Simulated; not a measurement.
**AcSe (antiNiAs): the equilibrium volume**

Aim: the volume at which the pressure of AcSe (antiNiAs) vanishes. This structure was made by substitution into a known type, so it needn't be the compound's stable form.

Computed with an electronic-structure code (DFT PBEsol, scalar-relativistic, plane waves, PAW, unless a step's input says otherwise).

## Step 1: Starting point

The structure is hexagonal, space group P6_3/mmc (No. 194). Conventional cell: a = 4.835 Å, b = 4.835 Å, c = 6.738 Å, α = 90.00°, β = 90.00°, γ = 120.00°. Around Ac (site symmetry -6m2) lie 6 Se at 3.26 Å. Se (site symmetry -3m) has 6 Ac at 3.26 Å as nearest neighbours.

Structure file:

```
CELL_PARAMETERS angstrom
4.83478 0.00000 0.00000
-2.41739 4.18704 0.00000
0.00000 0.00000 6.73850
ATOMIC_POSITIONS crystal
Ac 0.33333 0.66667 0.25000
Ac 0.66667 0.33333 0.75000
Se 0.00000 0.00000 0.00000
Se 0.00000 0.00000 0.50000
```

## Step 2: The first run (PBEsol, 4×4×4 mesh)

Input file input.yaml:

```yaml
crystal:
  lattice:
    - [4.8347780275, 0.0, 0.0]
    - [-2.4173890138, 4.1870405935, 0.0]
    - [0.0, 0.0, 6.7384969249]
  atoms:
    - { symbol: Ac, position: [0.3333333333, 0.6666666667, 0.25] }
    - { symbol: Ac, position: [0.6666666667, 0.3333333333, 0.75] }
    - { symbol: Se, position: [0.0, 0.0, 0.0] }
    - { symbol: Se, position: [0.0, 0.0, 0.5] }
basis:
  ecutwfc: 600
  ecutrho_ratio: 5
kpoints:
  mp_grid: { grid: [4, 4, 4] }
hamiltonian:
  xc: pbesol
scf:
  occupations: { method: gaussian, width: 0.05 }
output:
  forces: true
  stress: true
  eigenvalues: true
```

Run with:

```
> dft run input.yaml --threads 4 --pin off --max-ram 8192MiB --backend cpu --events-out ev --progress --plain --runs-dir out
```

Output, cut to the lines that bear on the results:

```text
Warning: RAYON_NUM_THREADS=4 ignored (pool sized by the plan → 4); use --threads N
[...]
Pseudopotentials: kind: paw
Pseudopotential: Ac, paw, valence charge 21, recommended cutoff 590 eV (normal), Ac.paw
Pseudopotential: Se, paw, valence charge 16, recommended cutoff 420 eV (normal), Se.paw
Functional definition: PBEsol
[...]
Crystal: 4 atoms, lattice volume = 136.410 Å³
Basis set: ecut = 600 eV, 4575 PW (Γ), exchange–correlation on 90×90×128 points (8 copies of the dense FFT grid, shifted against one another)
Bands: 45, of which v1, the nominal top of the filled ones, is band 37 counted from 1 (36 counted from 0)
Symmetry: 24 space group operations
Space group: P63/mmc (ITA 194), of the structure as read, at distance tolerance 5.1e-5 Å
k-points: 12 of 64
[...]
SCF iter   1: F=—  HF=-42577.155040 eV  |F-HF|=—  |Δ(HF+E_count)|=         —  Δρ=7.53e-2  dr2=1.89e1  ethr=3.10e-3  ⟨swp⟩=16.6  Hψ=3211  notcnv=0
[...]
SCF iter   8: F=-42571.663102 eV  HF=-42571.663102 eV  |F-HF|=1.53e-8  |Δ(HF+E_count)|=   4.27e-8  Δρ=7.38e-6  dr2=8.39e-8  ethr=1.35e-10  ⟨swp⟩=18.0  Hψ=3652  notcnv=0
[...]
SCF converged after 8 iterations
Free energy (F): -42571.663102 eV
[...]
E sigma→0 (E₀):  -42571.658537 eV
Entropy (-TS):   -0.009129 eV (-2.282 meV/atom)
Fermi energy:    11.967994 eV
[...]
--- Forces (eV/Å), atoms counted from 1 ---
  atom   1  Ac     0.00000000     0.00000000     0.00000000
  atom   2  Ac    -0.00000000    -0.00000000     0.00000000
  atom   3  Se    -0.00000000     0.00000000     0.00000000
  atom   4  Se     0.00000000    -0.00000000     0.00000000
[...]
--- Stress (GPa, compression-positive) ---
       -9.763460       0.000000       0.000000
        0.000000      -9.763460       0.000000
        0.000000       0.000000       3.763504
  P = ⅓ Tr σ = -5.2545 GPa (-52.545 kbar)
--- Band table (eV; the first three rows and the last of 12) ---
[...]
```

Wall time 18 s (4 threads of an x86-64 CPU, shared host); peak memory 0.85 GiB.

In short: volume 34.103 Å³/atom, pressure -5.25 GPa, no gap.

## Step 3: Shape and atoms relaxed at this volume (PBEsol, 4×4×4 mesh)

Edit input.yaml of step 2 so:

```diff
@@ -23 +23,5 @@
   eigenvalues: true
+relax:
+  f_tol: 0.04
+  max_steps: 40
+  cell: { stress_tol: 0.4, fix: [volume] }
```

Run with:

```
> dft run input.yaml --threads 4 --pin off --max-ram 8192MiB --backend cpu --events-out ev --progress --plain --runs-dir out
```

Output:

```text
Warning: RAYON_NUM_THREADS=4 ignored (pool sized by the plan → 4); use --threads N
Engine: dft, x86_64-unknown-linux-gnu
[... 4 set-up lines as earlier in the session ...]
  exchange = pbesol_x
  correlation = pbesol_c
Crystal: 4 atoms, lattice volume = 136.410 Å³
Basis set: ecut = 600 eV, 4575 PW (Γ), exchange–correlation on 90×90×128 points (8 copies of the dense FFT grid, shifted against one another)
Bands: 45, of which v1, the nominal top of the filled ones, is band 37 counted from 1 (36 counted from 0)
[... 2 set-up lines as earlier in the session ...]
k-points: 12 of 64
Non-local potential: Ac, projectors of the file, l = 0: 3, l = 1: 3, l = 2: 3, l = 3: 3
Non-local potential: Se, projectors of the file, l = 0: 2, l = 1: 2, l = 2: 3, l = 3: 1
PAW form: soft (Blöchl's): semilocal exchange-correlation on the pseudo side does not see the compensation charge
PAW frozen core: Ac, regenerated for the run's functional, and the local potential with it (the file was generated under x = pbe(κ = 0.804, μ = 0.2195149727645171), c = pbe(β = 0.06672455060314922))
PAW frozen core: Se, regenerated for the run's functional, and the local potential with it (the file was generated under x = pbe(κ = 0.804, μ = 0.2195149727645171), c = pbe(β = 0.06672455060314922))
PAW one-centre angular grid: Ac, 590 points (default); XC on 64 Gauss nodes
PAW one-centre angular grid: Se, 590 points (default); XC on 64 Gauss nodes
Initial density: superposition of atomic densities (chi_scale 0.1, normalization cell, long waves kept (reshape's long-wave potential 0.00 eV rms))
Initial wavefunctions: pseudopotential atomic-orbital guess
Functional: x = pbesol(κ = 0.804, μ = 0.12345679012345678), c = pbesol(β = 0.046)
SCF iter   1: F=—  HF=-42577.155040 eV  |F-HF|=—  |Δ(HF+E_count)|=         —  Δρ=7.53e-2  dr2=1.89e1  ethr=3.10e-3  ⟨swp⟩=16.6  Hψ=3211  notcnv=0
preconditioner: auto → Resta (q_TF=auto, 2.464 Å⁻¹)  ε∞=6.4  [insulator: Δε(μ)=0.073 eV  Ē_g=5.802 eV  σ=0.050 eV  W_gap=0.67  n_scr=34 (ndim 8)  ℏωp=13.5 eV  f_vac=0.000  D(μ)=1.38/eV (n_scr^D=2)  ε∞_Penn≈6.4]
SCF iter   2: F=—  HF=-42572.459591 eV  |F-HF|=—  |Δ(HF+E_count)|=    4.70e0  Δρ=2.70e-2  dr2=1.41e0  ethr=3.10e-3  ⟨swp⟩=5.4  Hψ=1269  notcnv=0  defer=34
SCF iter   3: F=—  HF=-42571.772757 eV  |F-HF|=—  |Δ(HF+E_count)|=   6.87e-1  Δρ=1.31e-2  dr2=2.24e-1  ethr=1.91e-3  ⟨swp⟩=4.2  Hψ=1108  notcnv=0  defer=33
SCF iter   4: F=—  HF=-42571.667775 eV  |F-HF|=—  |Δ(HF+E_count)|=   1.05e-1  Δρ=3.77e-3  dr2=1.44e-2  ethr=3.02e-4  ⟨swp⟩=5.2  Hψ=1009  notcnv=0  defer=33
SCF iter   5: F=—  HF=-42571.663146 eV  |F-HF|=—  |Δ(HF+E_count)|=   4.63e-3  Δρ=6.94e-4  dr2=1.24e-3  ethr=1.95e-5  ⟨swp⟩=2.8  Hψ=878  notcnv=0  defer=33
SCF iter   6: F=—  HF=-42571.662975 eV  |F-HF|=—  |Δ(HF+E_count)|=   1.71e-4  Δρ=1.50e-4  dr2=3.84e-5  ethr=1.67e-6  ⟨swp⟩=2.3  Hψ=682  notcnv=0  defer=33
SCF iter   7: F=—  HF=-42571.663102 eV  |F-HF|=—  |Δ(HF+E_count)|=   1.27e-4  Δρ=2.99e-5  dr2=1.68e-6  ethr=5.19e-8  ⟨swp⟩=2.1  Hψ=866  notcnv=0  defer=33
SCF iter   8: F=-42571.663102 eV  HF=-42571.663102 eV  |F-HF|=1.52e-8  |Δ(HF+E_count)|=   4.34e-8  Δρ=7.38e-6  dr2=8.39e-8  ethr=1.35e-10  ⟨swp⟩=18.0  Hψ=3655  notcnv=0
SCF 1 converged in 8 iterations: F = -42571.663102 eV  dr2 = 8.39e-8
relax step   1: F+E_penalty+E_count = -42571.66310208 eV  Δ(F+E_penalty+E_count) = +0.000e0 eV  max|allowed force component| = 5.551e-17 eV/Å  Δτ_max = 0.0000 Å  P = -5.254 GPa  Ω = 136.410 Å³  fix = [volume]  reactions: volume -5.254 GPa  (8 SCF iters, dr2 threshold 1.00e-7 eV, accepted)
[... 12 lines left out ...]
relax step   2: F+E_penalty+E_count = -42572.10157950 eV  Δ(F+E_penalty+E_count) = -4.385e-1 eV  max|allowed force component| = 7.401e-17 eV/Å  Δτ_max = 0.0000 Å  P = -5.502 GPa  Ω = 136.410 Å³  energy of the carried Pulay correction = -2.313e-6 eV  fix = [volume]  reactions: volume -5.502 GPa  (6 SCF iters, dr2 threshold 4.00e-7 eV, accepted)
[... 9 lines left out ...]
relax step   3: F+E_penalty+E_count = -42572.32655710 eV  Δ(F+E_penalty+E_count) = -2.250e-1 eV  max|allowed force component| = 3.701e-17 eV/Å  Δτ_max = 0.0000 Å  P = -5.612 GPa  Ω = 136.410 Å³  energy of the carried Pulay correction = -4.689e-6 eV  fix = [volume]  reactions: volume -5.612 GPa  (5 SCF iters, dr2 threshold 4.00e-7 eV, accepted)
[... 10 lines left out ...]
relax step   4: F+E_penalty+E_count = -42572.38118237 eV  Δ(F+E_penalty+E_count) = -5.463e-2 eV  max|allowed force component| = 1.110e-16 eV/Å  Δτ_max = 0.0000 Å  P = -5.657 GPa  Ω = 136.410 Å³  energy of the carried Pulay correction = -6.394e-6 eV  fix = [volume]  reactions: volume -5.657 GPa  (6 SCF iters, dr2 threshold 4.00e-7 eV, accepted)
[... 8 lines left out ...]
relax step   5: F+E_penalty+E_count = -42572.38561371 eV  Δ(F+E_penalty+E_count) = -4.431e-3 eV  max|allowed force component| = 9.830e-17 eV/Å  Δτ_max = 0.0000 Å  P = -5.683 GPa  Ω = 136.410 Å³  energy of the carried Pulay correction = -6.976e-6 eV  fix = [volume]  reactions: volume -5.683 GPa  (4 SCF iters, dr2 threshold 4.00e-7 eV, accepted)
[... 13 lines left out ...]
relax step   6: F+E_penalty+E_count = -42572.38601982 eV  Δ(F+E_penalty+E_count) = -4.061e-4 eV  max|allowed force component| = 7.633e-17 eV/Å  Δτ_max = 0.0000 Å  P = -5.677 GPa  Ω = 136.410 Å³  fix = [volume]  reactions: volume -5.677 GPa  stress off target by 7.44e-2 GPa on what of the cell is left free  SCF on the basis re-selected at this cell (its energy is not comparable with the rows above)  (8 SCF iters)
basis re-selected at this cell: Δ(F+E_penalty+E_count) = -4.061e-4 eV, ΔP = +0.006 GPa vs the last step (what re-selecting the basis moved, of the pressure what is left beyond the Pulay correction that the steps carried, after the strain that the cell walked since its last selection, with what the two solves' SCF thresholds leave and, on support functions, any second-order correction that the steps lacked; it is no measure of the basis error at this ecutwfc). The dense FFT grid was sized anew with the basis: this SCF ran on 45×45×72 points, the steps before it on 45×45×64, so part of this shift can come from that change (see relax.cell in the input reference). This SCF's stress stands 7.44e-2 GPa from its target on what of the cell is left free (relax.cell.stress_tol is 4.00e-1 GPa) and its largest allowed force component is 7.63e-17 eV/Å (relax.f_tol is 4.00e-2 eV/Å): within both
SCF converged after 8 iterations
Free energy (F): -42572.386020 eV
Harris-Foulkes:  -42572.386020 eV  (|F-HF|=4.37e-10)
Internal energy: -42572.381470 eV  (E = F + TS)
E sigma→0 (E₀):  -42572.383745 eV
Entropy (-TS):   -0.004550 eV (-1.137 meV/atom)
Fermi energy:    11.967784 eV
--- Per-component energies (eV) ---
  E_band       = -2025.784150
  E_kinetic    = 1026.965300
  E_local      = -11667.073765  (includes V_loc(G=0)·N_el)
  E_nonlocal   = 81.104045
  E_hartree    = 4807.625404
  E_xc         = -1433.311363
  E_vxc        = -642.784992  (∫ρ·V_xc dr)
  E_paw        = -26693.920699  (= ΣΔE_a)
  E_vpaw       = -439.245059  (= ΣTr[D̂ρ^β])
  E_aug_tail   = 0.001282  (compensation charges beyond the density's cutoff)
  E_ewald      = -8696.264193
  E_core_change = 2.492519  (= ΣΔE_core)
  E_smearing   = -0.004550  (= −TS)
  E_closure    = -0.000000  (closes the sum)
  Σ components = -42572.386020   (vs F -42572.386020, Δ=0.00e0)
--- Forces (eV/Å), atoms counted from 1 ---
  atom   1  Ac    -0.00000000     0.00000000     0.00000000
  atom   2  Ac     0.00000000    -0.00000000    -0.00000000
  atom   3  Se    -0.00000000    -0.00000000     0.00000000
  atom   4  Se     0.00000000    -0.00000000     0.00000000
  max |Σ_I F_I| component: 9.25e-18 eV/Å
--- Stress (GPa, compression-positive) ---
       -5.714141       0.000000       0.000000
        0.000000      -5.714141       0.000000
        0.000000       0.000000      -5.602612
  P = ⅓ Tr σ = -5.6770 GPa (-56.770 kbar)
--- Band table (eV; the first three rows and the last of 12) ---
  k-point 0: bands = ["-63.3605", "-63.3605", "-63.3605", "-63.3605", "-63.3570", "-63.3570", "-63.3471", "-63.3471", "-63.3471", "-63.3471", "-36.4534", "-36.4534", "-36.4534", "-36.4534", "-36.4408", "-36.4408", "-36.4407", "-36.4407", "-36.4344", "-36.4339", "-24.1744", "-24.1614", "-4.6045", "-3.7782", "-3.7083", "-3.7083", "-3.6857", "-3.6857", "-1.9768", "-0.6829", "6.3215", "8.3319", "8.3319", "8.5402", "8.5402", "9.6116", "11.0943", "11.8757", "12.5949", "12.5949", "12.8907", "13.0409", "13.0409", "15.0964", "15.5162"]
[... 3 lines left out ...]
--- Relaxed structure (5 steps of the walk, 5 accepted, 1 SCFs on fresh bases) ---
  F+E_penalty+E_count = -42572.38601982 eV   max|allowed force component| = 7.633e-17 eV/Å   (the final SCF, on the basis selected at the relaxed cell)
  cell:  # Å, volume = 136.4102 Å³
    - [4.5123944707373385, 2.6942599355865837e-11, 0.0]
    - [-2.2561972353920026, 3.9078482435415016, 0.0]
    - [0.0, 0.0, 7.735742361533185]
  atoms:
    - { symbol: Ac, position: [0.33333333333333337, 0.6666666666666667, 0.25000000000000006] }
    - { symbol: Ac, position: [0.6666666666666667, 0.3333333333333333, 0.7500000000000002] }
    - { symbol: Se, position: [-1.0388235543406074e-34, -5.270535783876046e-36, 2.143575153908472e-35] }
    - { symbol: Se, position: [-1.1575764382333742e-34, -9.103652718043084e-36, 0.5000000000000001] }
```

Run time: 76 s. Hardware: 4 threads of an x86-64 CPU, shared host; peak memory 0.89 GiB.

Relaxation path:

```tsv
step	energy from step 1 (meV/atom)	largest force component (eV/Å)	pressure (GPa)	volume (Å³/atom)
1	0.0	0.000	-5.25	34.103
2	-109.6	0.000	-5.50	34.103
3	-165.9	0.000	-5.61	34.103
4	-179.5	0.000	-5.66	34.103
5	-180.6	0.000	-5.68	34.103
6	-180.7	0.000	-5.68	34.103
```

Step 1 is the start. Step 6 repeats the geometry before it on a plane-wave basis chosen anew for the final cell, which shifts the energy by -0.1 meV/atom.

This gives: volume 34.103 Å³/atom, pressure -5.68 GPa, metallic.

## Step 4: Next volume: 32.812 Å³/atom, shape and atoms relaxed (PBEsol, 4×4×4 mesh)

Edit input.yaml of step 3 so:

```diff
@@ -2,5 +2,5 @@
   lattice:
-    - [4.8347780275, 0.0, 0.0]
-    - [-2.4173890138, 4.1870405935, 0.0]
-    - [0.0, 0.0, 6.7384969249]
+    - [4.4547348174, 0.0, 0.0]
+    - [-2.2273674087, 3.857913519, 0.0]
+    - [0.0, 0.0, 7.6368945712]
   atoms:
```

Run with:

```
> dft run input.yaml --threads 4 --pin off --max-ram 8192MiB --backend cpu --events-out ev --progress --plain --runs-dir out
```

Output, cut to the lines that bear on the results:

```text
Warning: RAYON_NUM_THREADS=4 ignored (pool sized by the plan → 4); use --threads N
[...]
[... 4 set-up lines as earlier in the session ...]
[...]
Crystal: 4 atoms, lattice volume = 131.248 Å³
Basis set: ecut = 600 eV, 4417 PW (Γ), exchange–correlation on 80×80×144 points (8 copies of the dense FFT grid, shifted against one another)
Bands: 45, of which v1, the nominal top of the filled ones, is band 37 counted from 1 (36 counted from 0)
[... 2 set-up lines as earlier in the session ...]
k-points: 12 of 64
[...]
SCF iter   1: F=—  HF=-42577.557491 eV  |F-HF|=—  |Δ(HF+E_count)|=         —  Δρ=7.05e-2  dr2=1.41e1  ethr=3.10e-3  ⟨swp⟩=17.7  Hψ=3259  notcnv=0
[...]
  atom   3  Se    -0.00000000     0.00000000     0.00000000
  atom   4  Se     0.00000000    -0.00000000     0.00000000
[...]
--- Stress (GPa, compression-positive) ---
       -4.001212       0.000000       0.000000
       -0.000000      -4.001212       0.000000
        0.000000       0.000000      -3.817220
  P = ⅓ Tr σ = -3.9399 GPa (-39.399 kbar)
--- Band table (eV; the first three rows and the last of 12) ---
[...]
--- Relaxed structure (1 steps of the walk, 1 accepted, 1 SCFs on fresh bases) ---
  F+E_penalty+E_count = -42572.54204080 eV   max|allowed force component| = 7.864e-17 eV/Å   (the final SCF, on the basis selected at the relaxed cell)
  cell:  # Å, volume = 131.2475 Å³
    - [4.454734817404947, 0.0, 0.0]
    - [-2.2273674087024733, 3.857913518995716, 0.0]
    - [0.0, 0.0, 7.6368945712]
  atoms:
    - { symbol: Ac, position: [0.3333333333333333, 0.6666666666666667, 0.25000000000000006] }
    - { symbol: Ac, position: [0.6666666666666667, 0.3333333333333333, 0.7500000000000001] }
    - { symbol: Se, position: [0.0, 0.0, 0.0] }
    - { symbol: Se, position: [0.0, 0.0, 0.5000000000000001] }
```

Wall time 22 s (4 threads of an x86-64 CPU, shared host); peak memory 0.85 GiB.

The steps of the relaxation:

```tsv
step	energy from step 1 (meV/atom)	largest force component (eV/Å)	pressure (GPa)	volume (Å³/atom)
1	0.0	0.000	-3.94	32.812
2	0.0	0.000	-3.94	32.812
```

Step 1 is the start. Step 2 repeats the geometry before it on a plane-wave basis chosen anew for the final cell, which leaves the energy as it was. The run keeps the 24 symmetry operations that it found, so it can't reach a distortion that breaks them.

This gives: volume 32.812 Å³/atom, pressure -3.94 GPa, no gap.

## Step 5: Volume 31.171 Å³/atom, shape and atoms relaxed (PBEsol, 4×4×4 mesh)

Edit input.yaml of step 4 so:

```diff
@@ -2,5 +2,5 @@
   lattice:
-    - [4.4547348174, 0.0, 0.0]
-    - [-2.2273674087, 3.857913519, 0.0]
-    - [0.0, 0.0, 7.6368945712]
+    - [4.3792162483, 0.0, 0.0]
+    - [-2.1896081242, 3.7925125197, 0.0]
+    - [0.0, 0.0, 7.5074306696]
   atoms:
```

Run with:

```
> dft run input.yaml --threads 4 --pin off --max-ram 8192MiB --backend cpu --events-out ev --progress --plain --runs-dir out
```

Output, cut to the lines that bear on the results:

```text
Warning: RAYON_NUM_THREADS=4 ignored (pool sized by the plan → 4); use --threads N
[...]
[... 4 set-up lines as earlier in the session ...]
[...]
Crystal: 4 atoms, lattice volume = 124.685 Å³
Basis set: ecut = 600 eV, 4163 PW (Γ), exchange–correlation on 80×80×144 points (8 copies of the dense FFT grid, shifted against one another)
Bands: 45, of which v1, the nominal top of the filled ones, is band 37 counted from 1 (36 counted from 0)
[... 1 set-up line as earlier in the session ...]
Space group: P63/mmc (ITA 194), of the structure as read, at distance tolerance 5.0e-5 Å
k-points: 12 of 64
[...]
SCF iter   1: F=—  HF=-42577.593867 eV  |F-HF|=—  |Δ(HF+E_count)|=         —  Δρ=7.17e-2  dr2=1.36e1  ethr=3.10e-3  ⟨swp⟩=15.6  Hψ=3098  notcnv=0
[...]
  atom   3  Se    -0.00000000    -0.00000000    -0.00000000
  atom   4  Se     0.00000000    -0.00000000     0.00000000
[...]
--- Stress (GPa, compression-positive) ---
       -1.189668      -0.000000       0.000000
       -0.000000      -1.189668       0.000000
        0.000000       0.000000      -0.834638
  P = ⅓ Tr σ = -1.0713 GPa (-10.713 kbar)
--- Band table (eV; the first three rows and the last of 12) ---
[...]
--- Relaxed structure (1 steps of the walk, 1 accepted, 1 SCFs on fresh bases) ---
  F+E_penalty+E_count = -42572.64749218 eV   max|allowed force component| = 5.898e-17 eV/Å   (the final SCF, on the basis selected at the relaxed cell)
  cell:  # Å, volume = 124.6852 Å³
    - [4.379216248303821, 2.8867518342369918e-11, 0.0]
    - [-2.1896081241769103, 3.792512519682257, 0.0]
    - [0.0, 0.0, 7.5074306696]
  atoms:
    - { symbol: Ac, position: [0.33333333333333337, 0.6666666666666667, 0.25] }
    - { symbol: Ac, position: [0.6666666666666667, 0.3333333333333333, 0.7500000000000001] }
    - { symbol: Se, position: [0.0, 0.0, 0.0] }
    - { symbol: Se, position: [0.0, 0.0, 0.5] }
```

Run time: 22 s. Hardware: 4 threads of an x86-64 CPU, shared host; peak memory 0.83 GiB.

The steps of the relaxation:

```tsv
step	energy from step 1 (meV/atom)	largest force component (eV/Å)	pressure (GPa)	volume (Å³/atom)
1	0.0	0.000	-1.07	31.171
2	0.0	0.000	-1.07	31.171
```

Step 1 is the start. Step 2 repeats the geometry before it on a plane-wave basis chosen anew for the final cell, which leaves the energy as it was.

Result: volume 31.171 Å³/atom, pressure -1.07 GPa, a metal on this mesh.

## Step 6: Volume 30.662 Å³/atom, shape and atoms relaxed (PBEsol, 4×4×4 mesh)

Edit input.yaml of step 5 so:

```diff
@@ -2,5 +2,5 @@
   lattice:
-    - [4.3792162483, 0.0, 0.0]
-    - [-2.1896081242, 3.7925125197, 0.0]
-    - [0.0, 0.0, 7.5074306696]
+    - [4.3552257165, 0.0, 0.0]
+    - [-2.1776128583, 3.7717361097, 0.0]
+    - [0.0, 0.0, 7.4663029325]
   atoms:
@@ -24,4 +24,4 @@
 relax:
-  f_tol: 0.04
+  f_tol: 0.01
   max_steps: 40
-  cell: { stress_tol: 0.4, fix: [volume] }
+  cell: { stress_tol: 0.1, fix: [volume] }
```

Run with:

```
> dft run input.yaml --threads 4 --pin off --max-ram 8192MiB --backend cpu --events-out ev --progress --plain --runs-dir out
```

Output, cut to the lines that bear on the results:

```text
Warning: RAYON_NUM_THREADS=4 ignored (pool sized by the plan → 4); use --threads N
[...]
[... 4 set-up lines as earlier in the session ...]
[...]
Crystal: 4 atoms, lattice volume = 122.647 Å³
Basis set: ecut = 600 eV, 4091 PW (Γ), exchange–correlation on 80×80×144 points (8 copies of the dense FFT grid, shifted against one another)
Bands: 45, of which v1, the nominal top of the filled ones, is band 37 counted from 1 (36 counted from 0)
[... 2 set-up lines as earlier in the session ...]
k-points: 12 of 64
[...]
  atom   4  Se    -0.00000000     0.00000000     0.00000000
[...]
--- Stress (GPa, compression-positive) ---
        0.008280      -0.000000      -0.000000
       -0.000000       0.008280       0.000000
       -0.000000       0.000000      -0.101091
  P = ⅓ Tr σ = -0.0282 GPa (-0.282 kbar)
--- Band table (eV; the first three rows and the last of 12) ---
[...]
--- Relaxed structure (2 steps of the walk, 2 accepted, 1 SCFs on fresh bases) ---
  F+E_penalty+E_count = -42572.65515152 eV   max|allowed force component| = 9.252e-17 eV/Å   (the final SCF, on the basis selected at the relaxed cell)
  cell:  # Å, volume = 122.6472 Å³
    - [4.341985800795082, 2.8779824478288963e-11, 0.0]
    - [-2.170992900422465, 3.76027000634547, 0.0]
    - [0.0, 0.0, 7.5119060004900415]
  atoms:
    - { symbol: Ac, position: [0.3333333333333333, 0.6666666666666666, 0.25] }
    - { symbol: Ac, position: [0.6666666666666667, 0.33333333333333326, 0.75] }
    - { symbol: Se, position: [-4.995743511291953e-36, 1.063795009583311e-36, -2.1495800998598133e-36] }
    - { symbol: Se, position: [2.6594875238830434e-36, 5.318975047705022e-36, 0.5] }
```

Run time: 31 s. Hardware: 4 threads of an x86-64 CPU, shared host; peak memory 0.82 GiB.

Step by step:

```tsv
step	energy from step 1 (meV/atom)	largest force component (eV/Å)	pressure (GPa)	volume (Å³/atom)
1	0.0	0.000	0.00	30.662
2	-0.2	0.000	-0.03	30.662
3	-0.2	0.000	-0.03	30.662
```

Step 1 is the start. Step 3 repeats the geometry before it on a plane-wave basis chosen anew for the final cell, which leaves the energy as it was. The run keeps the 24 symmetry operations that it found, so it can't reach a distortion that breaks them.

Read off: volume 30.662 Å³/atom, pressure -0.03 GPa, no gap.

(Continued in part 2 of 2.)
